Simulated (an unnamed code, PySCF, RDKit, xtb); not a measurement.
# InSiNHCl: a search for the lowest isomer

Task: start from the formula InSiNHCl, draw up candidate structures, narrow them down in stages, and characterise the one that lies lowest at 298.15 K.

The funnel: GFN2-xTB relaxations, single points with a density functional, relaxations at B3LYP-D3(BJ)/def2-SVP, harmonic vibrations, and a last energy at a higher level. All values are calculated.

6 further runs of the same task are left out: 6 set aside as unsound or not needed.

### 1 Candidates

A program enumerates the bonding patterns with one Lewis structure each (two rings at most, one unusual centre or charged pair), with their diastereomers. O–O, O–halogen and N–halogen bonds and N–N–N chains are not drawn. That gives 18 candidates.

c059 N#[Si-](Cl)[InH+]; c101 [Si]=[N][InH][Cl] (triplet); c102 Cl/[SiH]=[N]/[In]; c213 Cl/[SiH]=[N]\[In] (triplet); c232 Cl/[SiH]=[N]/[In] (triplet); c349 Cl[Si]1=[N][InH]1; c359 [Cl][In]1[NH][Si]1 (triplet); c369 N=[Si-][In+][Cl]; c473 [Si]=[N][InH][Cl]; c479 N=[Si](Cl)[In] (triplet); c485 [Cl][In]1[NH][Si]1; c496 N=[Si](Cl)[In]; c598 Cl/[SiH]=[N]\[In]; c606 N#[Si][InH][Cl]; c681 Cl[Si-]1[NH][In+]1; c712 N#[SiH-][In+][Cl]; c976 [Cl][In]1[N]=[SiH]1; c999 Cl[Si@@H]1[N-][In+]1.

Candidates are built by distance geometry, with a force field where one applies, in up to four conformers (letters a to d). 7 starts with atoms placed at random are added, to find patterns that the rules miss.

### 2 Search with GFN2-xTB

All 39 starts are relaxed the same way. One of them, c598a (enumerated, embedded by distance geometry and UFF), in full:

start.xyz reads:

```xyz
5
c598a
Cl    -2.589730    -0.909764     1.387991
In    -0.508307     0.991990    -0.616114
N      0.494308    -0.699438     0.562457
Si    -0.602597    -1.482270     1.485970
H     -0.183636    -2.575884     2.365603
```

Command:

```
xtb start.xyz --gfn 2 --opt
```

Output, shortened:

```text
* xtb version 6.7.1
[...]
          :  # basis functions                  35          :
[...]
          :  # electrons                        20          :
[...]
          :  Hamiltonian                  GFN2-xTB          :
[...]
          :  net charge                          0          :
          :  unpaired electrons                  0          :
[...]
   *** convergence criteria satisfied after 17 iterations ***
[...]
   *** GEOMETRY OPTIMIZATION CONVERGED AFTER 13 ITERATIONS ***
[...]
   *** convergence criteria satisfied after 3 iterations ***
[...]
         ::                     SUMMARY                     ::
         :::::::::::::::::::::::::::::::::::::::::::::::::::::
         :: total energy             -11.012995400024 Eh    ::
         :: gradient norm              0.000313010613 Eh/a0 ::
         :: HOMO-LUMO gap              3.304457501924 eV    ::
         ::.................................................::
         :: SCC energy               -11.069881521723 Eh    ::
         :: -> isotropic ES            0.037746402821 Eh    ::
         :: -> anisotropic ES          0.005896818895 Eh    ::
         :: -> anisotropic XC         -0.026497889877 Eh    ::
         :: -> dispersion             -0.004572286547 Eh    ::
         :: repulsion energy           0.056886121699 Eh    ::
         :: add. restraining           0.000000000000 Eh    ::
         :: total charge              -0.000000000000 e     ::
         :::::::::::::::::::::::::::::::::::::::::::::::::::::
[...]
        10        2.0000           -0.3387170              -9.2170 (HOMO)
        11                         -0.2172804              -5.9125 (LUMO)
[...]
     #   Z          covCN         q      C6AA      α(0)
     1  17          1.415    -0.419   112.888    16.255
     2  49          1.686     0.372   362.611    42.601
     3   7          1.430    -0.395    29.389     7.808
     4  14          2.912     0.432   175.125    28.991
     5   1          0.922     0.010     2.887     2.657
[...]
     #   Z sym  total        # sym  WBO       # sym  WBO       # sym  WBO
 ---------------------------------------------------------------------------
     1  17      1.037 --     2      0.497     4      0.428
     2  49      1.154 --     1      0.497     3      0.492     4      0.161
     3   7      3.119 --     4      2.477     2      0.492
     4  14      3.949 --     3      2.477     5      0.883     1      0.428
                             2      0.161
     5   1      1.000 --     4      0.883
 ---------------------------------------------------------------------------
[...]
molecular dipole:
                 x           y           z       tot (Debye)
 q only:        0.491       0.407      -0.451
   full:       -0.720       0.126       0.043       1.862
molecular quadrupole (traceless):
[...]
          | TOTAL ENERGY              -11.012995400024 Eh   |
          | GRADIENT NORM               0.000313010613 Eh/α |
          | HOMO-LUMO GAP               3.304457501924 eV   |
           -------------------------------------------------
[...]
```

### 3 The minima found


```csv
label,start,SMILES after,spin,energy (kcal/mol),note
c493,random and drawn,[NH]1[Si][Cl][In]1 ‡,singlet,0.0,
c156,random,[NH]1[Si][Cl][In]1 ‡,singlet,0.0,
c496a,drawn,[NH][Si][In][Cl] ‡,singlet,3.6,bonds changed
c369a,drawn,[NH][Si][In][Cl] ‡,singlet,3.6,
c976a,drawn,[N]1[SiH][Cl][In]1 ‡,singlet,13.0,bonds changed
c681a,drawn,[Cl][Si]1[NH][In]1 ‡,singlet,13.6,
c349a,drawn,[Cl][SiH][N][In] ‡,singlet,16.1,bonds changed
c059a,drawn,[N][Si][Cl][InH] ‡,singlet,49.6,bonds changed
c473d,drawn,[Cl][InH]1[N][Si]1 ‡,singlet,52.0,bonds changed
c606a,drawn,N#[Si][InH][Cl],singlet,63.8,
c479a,drawn,[NH]1[Si][Cl][In]1 ‡,triplet,68.1,bonds changed
c359a,drawn,[Cl][In]1[NH][Si]1,triplet,68.7,
c479b,drawn,[NH][Si][In][Cl] ‡,triplet,74.5,bonds changed
c232a,drawn,[N]1[SiH][Cl]->[In]1,triplet,76.5,bonds changed
c101d,drawn,[N]1[Si][Cl][InH]1 ‡,triplet,89.9,bonds changed
c101c,drawn,[H].[Si][N][In][Cl],triplet,99.8,loosely bound
c836,random,[N][In][SiH][Cl] ‡,singlet,143.1,
```

‡ marks the bonded skeleton alone, with all bonds drawn single: no Lewis structure was assigned that passes a check against the bond lengths.

GFN2-xTB has no spin polarisation, so it can't rank spin states and is rough for open shells.

### 4 Second filter: single points

A choice of the minima (the low ones first, few conformers of a pattern, up to a cap) and the lowest that fell apart get a single point at r2SCAN-D4/def2-SVP on the tight-binding geometry, and one at HF/STO-3G for comparison. The lowest singlets are also tried as triplets at the same geometry (label ending in t). The first, c493:

input.yaml reads:

```yaml
crystal:
  periodic: [false, false, false]
  atoms:
    - {symbol: Cl, position_ang: [-1.599102, -0.699966, 0.763519]}
    - {symbol: In, position_ang: [-0.931963, 0.412748, -1.526295]}
    - {symbol: "N", position_ang: [1.042448, 0.389144, -0.314146]}
    - {symbol: Si, position_ang: [0.759071, -0.280432, 1.170981]}
    - {symbol: H, position_ang: [1.978126, 0.703816, -0.530759]}
basis:
  gaussian:
    orbitals: def2-SVP
hamiltonian:
  xc: r2scan
  dispersion: d4
scf:
  lower_state_search: "off"
output: {orbitals: {seedname: orbitals}}
```

Command:

```
dft run input.yaml --threads 2 --pin off --max-ram 4350MiB --events-out events.jsonl --progress --plain --runs-dir runs
```

Output, shortened:

```text
Warning: RAYON_NUM_THREADS=2 ignored (pool sized by the plan → 2); use --threads N
Functional definition: r2SCAN
  name "r2SCAN"
[...]
937 factors; their error is unknown
[...]
mean field -27074.43566827 eV, -994.9671590972 hartree, gradient 1.4e-6 eV, S^2 0.000000; 0 other end points of the search recorded, 0 dependent functions left out
reference -27074.43567881 eV, -994.9671594847 hartree; 30, 30 occupied and 51, 51 virtual orbitals, 937 factors
Total energy: -27074.47447415 eV, -994.9685851872 hartree
Checks for a lower state left out: stability, starts, cluster_reference, orbital_swaps, neighbouring_geometries, increment
```

It took 1.9 s on 2 threads of Arm Neoverse V2, shared host.

Relative energies in kcal/mol, each column from its lowest structure that stays in one piece:

```csv
label,SMILES,spin,GFN2-xTB,HF/STO-3G,r2SCAN-D4/def2-SVP
c156,[NH]1[Si][Cl][In]1 ‡,singlet,0.0,0.0,0.0
c493,[NH]1[Si][Cl][In]1 ‡,singlet,0.0,0.6,0.2
c681a,[Cl][Si]1[NH][In]1 ‡,singlet,13.6,12.0,5.8
c349a,[Cl][SiH][N][In] ‡,singlet,16.1,56.7,21.9
c496a,[NH][Si][In][Cl] ‡,singlet,3.6,43.2,23.6
c369a,[NH][Si][In][Cl] ‡,singlet,3.6,43.6,23.8
c976a,[N]1[SiH][Cl][In]1 ‡,singlet,13.0,77.6,43.6
c156t,[NH]1[Si][Cl][In]1 ‡,triplet,–,–,58.3
c681at,[Cl][Si]1[NH][In]1 ‡,triplet,–,–,69.6
```

‡ marks the bonded skeleton alone, with all bonds drawn single: no Lewis structure was assigned that passes a check against the bond lengths.

### 5 Patterns that tight binding lost

Some ordinary bonding patterns rearranged or fell apart under GFN2-xTB. Their starts are relaxed at r2SCAN-D4/def2-SVP instead (label ending in r). The first, c976ar:

input.yaml reads:

```yaml
crystal:
  periodic: [false, false, false]
  atoms:
    - {symbol: Cl, position_ang: [-3.049595, -2.641895, 2.250934]}
    - {symbol: In, position_ang: [-1.931323, -1.105657, 0.905852]}
    - {symbol: N, position_ang: [-0.475480, -0.812853, -0.294917]}
    - {symbol: Si, position_ang: [0.404164, -0.331176, 0.945486]}
    - {symbol: H, position_ang: [1.687142, 0.255642, 1.434230]}
basis:
  gaussian: {orbitals: def2-SVP}
hamiltonian: {xc: r2scan, dispersion: d4}
scf: {lower_state_search: "off"}
relax: {f_tol: 0.01}
output: {orbitals: {seedname: orbitals}}
```

Command:

```
dft run input.yaml --threads 2 --pin off --max-ram 4350MiB --events-out events.jsonl --progress --plain --runs-dir runs
```

Output, shortened:

```text
Warning: RAYON_NUM_THREADS=2 ignored (pool sized by the plan → 2); use --threads N
[...]
Functional definition: r2SCAN
  name "r2SCAN"
[...]
937 factors; their error is unknown
[...]
mean field -27069.67405353 eV, -994.7921729831 hartree, gradient 4.4e-6 eV, S^2 0.000000; 0 other end points of the search recorded, 0 dependent functions left out
[...]
reference -27069.67406589 eV, -994.7921734372 hartree; 30, 30 occupied and 51, 51 virtual orbitals, 937 factors
relax step   1: F+E_penalty+E_count = -27069.70747460 eV  Δ(F+E_penalty+E_count) = +0.000e0 eV  max|allowed force component| = 5.225e0 eV/Å  Δτ_max = 0.0000 Å  (21 SCF iters, accepted)
[...]
relax step   5: F+E_penalty+E_count = -27070.99876126 eV  Δ(F+E_penalty+E_count) = -5.794e-2 eV  max|allowed force component| = 2.901e-1 eV/Å  Δτ_max = 0.1948 Å  (27 SCF iters, accepted)
[...]
relax step  17: F+E_penalty+E_count = -27071.16095105 eV  Δ(F+E_penalty+E_count) = -8.910e-5 eV  max|allowed force component| = 1.643e-2 eV/Å  Δτ_max = 0.0060 Å  (22 SCF iters, accepted)
[...]
relax step  18: F+E_penalty+E_count = -27071.16097188 eV  Δ(F+E_penalty+E_count) = -2.083e-5 eV  max|allowed force component| = 3.359e-3 eV/Å  Δτ_max = 0.0028 Å  (15 SCF iters, accepted)
Total energy: -27071.16098378 eV, -994.8468166618 hartree
Atom 0 at    -3.468081    -2.555179     1.637929 Å, force    -0.003025    -0.001859    -0.000965 eV/Å
Atom 1 at    -1.471254    -1.345318     1.954429 Å, force     0.003359     0.002046     0.000751 eV/Å
Atom 2 at    -0.550912    -0.940331    -0.297688 Å, force     0.001561     0.001125     0.002980 eV/Å
Atom 3 at     0.445708    -0.277842     0.774497 Å, force    -0.002056    -0.001439    -0.003072 eV/Å
Atom 4 at     1.679447     0.482731     1.172418 Å, force     0.000161     0.000127     0.000305 eV/Å
Dipole moment:     0.746871     0.478892     0.530594 e Å
Checks for a lower state left out: stability, starts, cluster_reference, orbital_swaps, neighbouring_geometries, increment
```

Run time: 41 s. Hardware: 2 threads of Arm Neoverse V2, shared host.

Energies at r2SCAN-D4/def2-SVP after that relaxation, from the lowest structure of the screen (which was not relaxed at this level):

```csv
label,SMILES,spin,energy (kcal/mol)
c976ar,[Cl][In]1[N]=[SiH]1,singlet,76.6
```

### 6 Relaxing the best candidates

3 candidates are relaxed at B3LYP-D3(BJ)/def2-SVP (chosen among the lowest in one piece). The first, c156:

input.yaml reads:

```yaml
crystal:
  periodic: [false, false, false]
  atoms:
    - {symbol: Cl, position_ang: [1.426093, -0.331120, 0.858580]}
    - {symbol: In, position_ang: [-0.149641, -2.029606, -0.399613]}
    - {symbol: "N", position_ang: [-1.427309, -0.115960, -0.172484]}
    - {symbol: Si, position_ang: [-0.516992, 1.071130, 0.534919]}
    - {symbol: H, position_ang: [-2.370401, 0.112846, -0.454902]}
basis:
  gaussian:
    orbitals: def2-SVP
hamiltonian:
  xc: {name: B3LYP}
  dispersion: d3bj
scf:
  lower_state_search: off
relax:
  f_tol: 0.003
```

Command:

```
dft run input.yaml --threads 2 --pin off --max-ram 4350MiB --events-out events.jsonl --progress --plain --runs-dir runs
```

Output, shortened:

```text
Warning: RAYON_NUM_THREADS=2 ignored (pool sized by the plan → 2); use --threads N
[...]
Functional definition: B3LYP
  name "B3LYP"
[...]
929 factors; integrals over basis functions are off by at most 2.4e-4 eV
[...]
mean field -27077.58768038 eV, -995.0829934059 hartree, gradient 4.0e-6 eV, S^2 0.000000; 0 other end points of the search recorded, 0 dependent functions left out
[...]
reference -27077.58790770 eV, -995.0830017595 hartree; 30, 30 occupied and 51, 51 virtual orbitals, 929 factors
relax step   1: F+E_penalty+E_count = -27077.94686257 eV  Δ(F+E_penalty+E_count) = +0.000e0 eV  max|allowed force component| = 8.114e-1 eV/Å  Δτ_max = 0.0000 Å  (16 SCF iters, accepted)
[...]
relax step   3: F+E_penalty+E_count = -27078.09018718 eV  Δ(F+E_penalty+E_count) = -6.052e-2 eV  max|allowed force component| = 4.136e-1 eV/Å  Δτ_max = 0.0579 Å  (20 SCF iters, accepted)
[...]
relax step  10: F+E_penalty+E_count = -27078.13091552 eV  Δ(F+E_penalty+E_count) = +1.242e-7 eV  max|allowed force component| = 3.731e-3 eV/Å  Δτ_max = 0.0016 Å  (13 SCF iters, rejected (line search))
[...]
relax step  11: F+E_penalty+E_count = -27078.13091839 eV  Δ(F+E_penalty+E_count) = -2.746e-6 eV  max|allowed force component| = 1.524e-3 eV/Å  Δτ_max = 0.0008 Å  (13 SCF iters, accepted)
Total energy: -27078.13114793 eV, -995.1029654698 hartree
Atom 0 at     1.409149    -0.113675     0.901916 Å, force     0.000079     0.000001     0.000036 eV/Å
Atom 1 at    -0.366477    -2.164013    -0.507085 Å, force     0.000163     0.000258     0.000152 eV/Å
Atom 2 at    -1.324600    -0.158303    -0.167645 Å, force    -0.001524    -0.000049    -0.000613 eV/Å
Atom 3 at    -0.475360     1.084382     0.598864 Å, force    -0.000186    -0.000378    -0.000210 eV/Å
Atom 4 at    -2.280962     0.058900    -0.459550 Å, force     0.001468     0.000169     0.000636 eV/Å
Dipole moment:    -0.463040    -0.308818    -0.287621 e Å
Checks for a lower state left out: stability, starts, cluster_reference, orbital_swaps, neighbouring_geometries, increment
```

Wall time 20 s (2 threads of Arm Neoverse V2, shared host).

Energy change by step (eV): 0.0000, -0.0828, -0.1433, -0.1708, -0.1781, -0.1821, -0.1831, -0.1839, -0.1841, -0.1841, -0.1841.

After the run. Bond lengths: In2–N3 2.249 Å, Cl1–Si4 2.254 Å, N3–Si4 1.689 Å, N3–H5 1.023 Å. Angles: In2–N3–Si4 120.7°, Cl1–Si4–N3 95.2°, In2–N3–H5 123.0°, Si4–N3–H5 116.3°.

### 7 After refinement

```csv
label,spin,r2SCAN-D4/def2-SVP (kcal/mol),"B3LYP-D3(BJ)/def2-SVP, relaxed (kcal/mol)",time,note
c156,singlet,0.0,0.0,20 s,rearranged to [Cl][Si][NH][In] ‡
c493,singlet,0.2,0.0,23 s,same minimum as c156
c681a,singlet,5.8,6.8,22 s,rearranged to [Cl][Si][NH][In] ‡
```

‡ marks the bonded skeleton alone, with all bonds drawn single: no Lewis structure was assigned that passes a check against the bond lengths.

c156: Bond lengths: In2–N3 2.249 Å, Cl1–Si4 2.254 Å, N3–Si4 1.689 Å, N3–H5 1.023 Å. Angles: In2–N3–Si4 120.7°, Cl1–Si4–N3 95.2°, In2–N3–H5 123.0°, Si4–N3–H5 116.3°.

c493: Bond lengths: In2–N3 2.249 Å, Cl1–Si4 2.254 Å, N3–Si4 1.689 Å, N3–H5 1.023 Å. Angles: In2–N3–Si4 120.7°, Cl1–Si4–N3 95.2°, In2–N3–H5 123.0°, Si4–N3–H5 116.3°.

c681a: Bond lengths: In2–N3 2.186 Å, Cl1–Si4 2.153 Å, N3–Si4 1.711 Å, N3–H5 1.026 Å. Angles: In2–N3–Si4 125.1°, Cl1–Si4–N3 101.7°, In2–N3–H5 117.1°, Si4–N3–H5 117.8°.

### 8 Are they minima? Harmonic frequencies

The lowest few in one piece go on as finalists. Harmonic vibrations at B3LYP-D3(BJ)/def2-SVP test each finalist and give the zero-point energy and the thermal terms. The first, c156:

input.yaml reads:

```yaml
crystal:
  periodic: [false, false, false]
  atoms:
    - {symbol: Cl, position_ang: [1.409149, -0.113675, 0.901916]}
    - {symbol: In, position_ang: [-0.366477, -2.164013, -0.507085]}
    - {symbol: "N", position_ang: [-1.324600, -0.158303, -0.167645]}
    - {symbol: Si, position_ang: [-0.475360, 1.084382, 0.598864]}
    - {symbol: H, position_ang: [-2.280962, 0.058900, -0.459550]}
basis:
  gaussian:
    orbitals: def2-SVP
hamiltonian:
  xc: {name: B3LYP}
  dispersion: d3bj
scf:
  lower_state_search: off
phonons: {}
```

Command:

```
dft run input.yaml --threads 2 --pin off --max-ram 4350MiB --events-out events.jsonl --progress --plain --runs-dir runs
```

Output, shortened:

```text
Warning: RAYON_NUM_THREADS=2 ignored (pool sized by the plan → 2); use --threads N
Functional definition: B3LYP
  name "B3LYP"
[...]
930 factors; integrals over basis functions are off by at most 2.2e-4 eV
[...]
mean field -27077.76139947 eV, -995.0893774648 hartree, gradient 3.5e-6 eV, S^2 0.000000; 0 other end points of the search recorded, 0 dependent functions left out
[...]
reference -27077.76162900 eV, -995.0893858996 hartree; 30, 30 occupied and 51, 51 virtual orbitals, 930 factors
[...]
930 factors; integrals over basis functions are off by at most 2.2e-4 eV
mean field -27077.76131871 eV, -995.0893744969 hartree, gradient 1.9e-6 eV, S^2 0.000000; 0 other end points of the search recorded, 0 dependent functions left out
[...]
reference -27077.76154825 eV, -995.0893829323 hartree; 30, 30 occupied and 51, 51 virtual orbitals, 930 factors
[...]
930 factors; integrals over basis functions are off by at most 2.2e-4 eV
[...]
mean field -27077.76138853 eV, -995.0893770626 hartree, gradient 2.5e-6 eV, S^2 0.000000; 0 other end points of the search recorded, 0 dependent functions left out
[...]
reference -27077.76161805 eV, -995.0893854973 hartree; 30, 30 occupied and 51, 51 virtual orbitals, 930 factors
Total energy: -27078.13115996 eV, -995.1029659122 hartree
Atom 0 at     1.409149    -0.113675     0.901916 Å, force     0.000033     0.000024     0.000027 eV/Å
Atom 1 at    -0.366477    -2.164013    -0.507085 Å, force     0.000110     0.000245     0.000127 eV/Å
Atom 2 at    -1.324600    -0.158303    -0.167645 Å, force    -0.001413    -0.000071    -0.000579 eV/Å
Atom 3 at    -0.475360     1.084382     0.598864 Å, force    -0.000222    -0.000366    -0.000220 eV/Å
Atom 4 at    -2.280962     0.058900    -0.459550 Å, force     0.001492     0.000168     0.000645 eV/Å
Dipole moment:    -0.463042    -0.308819    -0.287622 e Å
Vibrations: 88.46 99.02 239.96 351.78 447.80 603.85 858.84 957.36 3519.87 cm⁻¹, zero-point energy 0.444293 eV
Checks for a lower state left out: stability, starts, cluster_reference, orbital_swaps, neighbouring_geometries, increment
```

It took 43 s on 2 threads of Arm Neoverse V2, shared host.

### 9 Zero-point energy and free-energy terms

At 298.15 K and 1 atm, ideal gas, rigid rotor and harmonic oscillator:

```csv
label,SMILES,spin,point group,lowest mode (cm⁻¹),zero-point (kcal/mol),G − E (kcal/mol)
c156,[Cl][Si][NH][In] ‡,singlet,Cs,88,10.2,-9.9
c681a,[Cl][Si][NH][In] ‡,singlet,Cs,67,10.2,-10.3
```

‡ marks the bonded skeleton alone, with all bonds drawn single: no Lewis structure was assigned that passes a check against the bond lengths.

### 10 The final energy

Each finalist gets a single point at CCSD(T)/def2-TZVP.

c156, CCSD(T)/def2-TZVP:

Changes to input.yaml since step 8:

```diff
@@ -9,9 +9,3 @@
 basis:
-  gaussian:
-    orbitals: def2-SVP
-hamiltonian:
-  xc: {name: B3LYP}
-  dispersion: d3bj
-scf:
-  lower_state_search: off
-phonons: {}
+  gaussian: {orbitals: def2-TZVP}
+correlation: {method: ccsd_t, frozen_orbitals: {"N": 1, In: 4, Si: 5, H: 0, Cl: 5}}
```

Command:

```
dft run input.yaml --threads 2 --pin off --max-ram 4350MiB --events-out events.jsonl --progress --plain --runs-dir runs
```

Output, shortened:

```text
Warning: RAYON_NUM_THREADS=2 ignored (pool sized by the plan → 2); use --threads N
Functional definition: HF
  name "HF"
[...]
1174 factors; integrals over basis functions are off by at most 1.1e-3 eV
[...]
mean field -27015.75674414 eV, -992.8107484094 hartree, gradient 2.1e-6 eV, S^2 0.000000; 0 other end points of the search recorded, 0 dependent functions left out
15 core orbitals not correlated: weight in the atoms' cores, before any rotation towards them, 1.000 or more for the frozen orbitals, at most 0.000 for the correlated occupied ones
reference -27015.75674414 eV, -992.8107484094 hartree; 15, 15 occupied and 131, 131 virtual orbitals, 1174 factors
second order -20.72578072 eV of doubles, -0.00000000 eV of singles
cycle   1  -20.55838258 eV  change    1.7e-1 eV  update   1.2e-1
[...]
cycle  10  -21.23362768 eV  change    2.4e-5 eV  update   2.1e-5
perturbative correction -0.92302369 eV, -0.0339204948 hartree
Total energy: -27037.91339550 eV, -993.6249903287 hartree
```

Wall time 49 s (2 threads of Arm Neoverse V2, shared host); peak memory 1.3 GiB.

[end of part 1 of 2]
